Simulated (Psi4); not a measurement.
# A workflow on SnSiH6 (SMILES [SiH3][SnH3])

Aim: a geometry optimisation (PBE0-D4/def2-TZVP), then the harmonic vibrations of SnSiH6. 

Program for the calculation: Psi4 1.11.

### Step 1. Starting point

The species is SnSiH6 (8 atoms), meant as a singlet with charge 0. SMILES: `[SiH3][SnH3]`. Geometry: relaxed at PBE0-D4/def2-TZVP. The run starts from this shape.

Bond lengths: Si1–Sn2 2.560 Å, Si1–H3 1.487 Å, Si1–H4 1.487 Å, Si1–H5 1.487 Å, Sn2–H6 1.708 Å, Sn2–H7 1.708 Å, Sn2–H8 1.708 Å. Some angles: Si1–Sn2–H6 110.7°, Si1–Sn2–H7 110.8°, Si1–Sn2–H8 110.8°, Sn2–Si1–H3 110.2°, Sn2–Si1–H4 110.2°, Sn2–Si1–H5 110.2°, H6–Sn2–H7 108.2°, H6–Sn2–H8 108.2°, H7–Sn2–H8 108.2°, H3–Si1–H4 108.8°.

### Step 2. A geometry optimisation at PBE0-D4/def2-TZVP (density fitting, core potential) (run 1)

Contents of h6sisn.xyz:

```xyz
8
H6SiSn
Si    -0.621900     0.121300    -1.152100
Sn     0.611700    -0.129400     1.077500
H     -2.070400     0.355200    -0.912500
H     -0.465000    -1.112000    -1.967300
H     -0.071600     1.272400    -1.915300
H      0.450400     1.285900     2.019300
H      2.276200    -0.410700     0.820500
H     -0.017200    -1.439600     1.974000
```

Contents of job.py:

```python
import psi4

psi4.set_memory(1600000000)
psi4.set_num_threads(1)
psi4.set_output_file('run.log', False)

with open('h6sisn.xyz') as f:
    atoms = ''.join(f.readlines()[2:])
m = psi4.geometry('0 1\n' + atoms + '')

psi4.set_options({
    'geom_maxiter': 60,
})

e_tot = psi4.optimize('pbe0-d4/def2-TZVP')
print(f'total energy {e_tot:.8f} hartree = {e_tot * 27.211386:.5f} eV')
print(m.to_string(dtype='xyz', units='Angstrom'))
```

The run is started by

```sh
$ python job.py
```

run.log:

```text
WARNING  [psi4.optking:38] Some dependencies such as QCElemental have not yet finished migration to pydantic v2. If issues are encountered please downgrade pydantic or upgrade QCElemental as app [...]
    			-----------------------------------------
[...]
    !!!  WARNING: ECP capability is in beta. Please check occupations closely.  !!!
[...]
  Running in c1 symmetry.
[...]
  Nuclear repulsion =  118.040184962240801
[...]
  Multiplicity = 1
[...]
  Nalpha       = 21
  Nbeta        = 21
[...]
    Number of basis functions: 123
[...]
```

On the terminal:

```text
Optimizer: Optimization complete!
total energy -507.25998513 hartree = -13803.24726 eV
8
0 1 H6SiSn
Si                   -0.986026261166     0.200369938594    -1.782150817629
Sn                    0.247573738834    -0.050330061406     0.447449182371
H                    -2.434526261166     0.434269938594    -1.542550817629
H                    -0.829126261166    -1.032930061406    -2.597350817629
H                    -0.435726261166     1.351469938594    -2.545350817629
H                     0.086273738834     1.364969938594     1.389249182371
H                     1.912073738834    -0.331630061406     0.190449182371
H                    -0.381326261166    -1.360530061406     1.343949182371
```

Wall time 13 s (1 thread of Intel Xeon 6975P-C (Granite Rapids), shared host); peak memory 0.77 GiB.

### Step 3. The harmonic vibrations at PBE0-D4/def2-TZVP (density fitting, core potential) (run 2)

Contents of h6sisn.dat:

```
memory 1600 mb

molecule mol {
  0 1
  Si    -0.621900     0.121300    -1.152100
  Sn     0.611700    -0.129400     1.077500
  H     -2.070400     0.355200    -0.912500
  H     -0.465000    -1.112000    -1.967300
  H     -0.071600     1.272400    -1.915300
  H      0.450400     1.285900     2.019300
  H      2.276200    -0.410700     0.820500
  H     -0.017200    -1.439600     1.974000
  units angstrom
}

set reference rks
set t 900.0
set rotational_symmetry_number 3

frequencies('pbe0-d4/def2-TZVP')
print_variables()
```

The run is started by

```sh
$ psi4 -i h6sisn.dat -o h6sisn.out -n 1
```

h6sisn.out (excerpt; [...] marks lines left out):

```text
[...]
  Running in c1 symmetry.
[...]
  Nuclear repulsion =  118.040184962240801
[...]
  Multiplicity = 1
[...]
  Nalpha       = 21
  Nbeta        = 21
[...]
    Number of basis functions: 123
[...]
   @DF-RKS iter   1:  -507.05100117353328   -1.14526e+00   5.43633e-03 ADIIS/DIIS
[...]
   @DF-RKS iter  10:  -507.25998420363823   -6.42331e-12   4.09141e-09 DIIS
[...]
  @DF-RKS Final Energy:  -507.25998420363823
   => Energetics <=
    Nuclear Repulsion Energy =            118.0457659331267593
    One-Electron Energy =               -1016.5229301276453953
    Two-Electron Energy =                 422.3762513132459162
    DFT Exchange-Correlation Energy =     -31.1547130609936112
    Empirical Dispersion Energy =          -0.0043582613718386
    VV10 Nonlocal Energy =                  0.0000000000000000
    Total Energy =                       -507.2599842036382256
[...]
 Multipole Moments:
[...]
  -Total Gradient:
     Atom            X                  Y                   Z
    ------   -----------------  -----------------  -----------------
       1       -0.000022402531    -0.000033044600     0.000024163088
       2       -0.000017984388    -0.000207431969     0.000112643654
       3        0.000012514911     0.000001429764    -0.000010098771
       4       -0.000003406682     0.000020390969     0.000000498270
       5       -0.000002745166     0.000003107236     0.000012831670
       6        0.000016880177     0.000004646297    -0.000021587222
       7       -0.000097295168     0.000004716229     0.000058059368
       8        0.000125932632     0.000210386758    -0.000165355043
[...]
  ==> Harmonic Vibrational Analysis <==
[...]
  Freq [cm^-1]                 28.6991i            304.9950            312.8187
[...]
  IR activ [km/mol]             0.4033             13.3838              9.6904
[...]
  Freq [cm^-1]                 352.3402            517.4333            537.3797
[...]
  IR activ [km/mol]            23.2707              1.2076              1.1112
[...]
  Freq [cm^-1]                 669.6796            733.5695            745.9246
[...]
  IR activ [km/mol]            348.6553            46.6677             45.5249
[...]
  Freq [cm^-1]                 864.2468            939.6958            940.9662
[...]
  Freq [cm^-1]                1935.7694           1937.5363           1942.1102
[...]
  Freq [cm^-1]                2216.2091           2231.2027           2231.7506
[...]
```

On the terminal:

```text
Warning: thermodynamics relations excluded imaginary frequencies: ['28.6991i']
Warning: used thermodynamics relations inappropriate for low-frequency modes: ['304.9950' '312.8187' '352.3402' '517.4333' '537.3797']
```

It took 5.5 min on 1 thread of Intel Xeon 6975P-C (Granite Rapids), shared host; peak memory 0.84 GiB.

### Step 4. Summary of results

| quantity | value |
| --- | --- |
| run 1, PBE0-D4/def2-TZVP: total energy at the end | -507.25999 Eh |
| run 1, PBE0-D4/def2-TZVP: dipole moment | 0.25 D |
| run 1, PBE0-D4/def2-TZVP: HOMO energy | -8.00 eV |
| run 1, PBE0-D4/def2-TZVP: LUMO energy | -0.07 eV |
| run 1, PBE0-D4/def2-TZVP: HOMO–LUMO gap | 7.94 eV |
| run 1, PBE0-D4/def2-TZVP: dispersion energy | -11.44 kJ/mol |
| run 2, PBE0-D4/def2-TZVP: lowest harmonic wavenumber | 29i cm⁻¹ (imaginary) |
| run 2, PBE0-D4/def2-TZVP: highest harmonic wavenumber | 2232 cm⁻¹ |

What this shows: 1 mode is imaginary (lowest 29i cm⁻¹); so small a value may be numerical noise or a very soft motion.
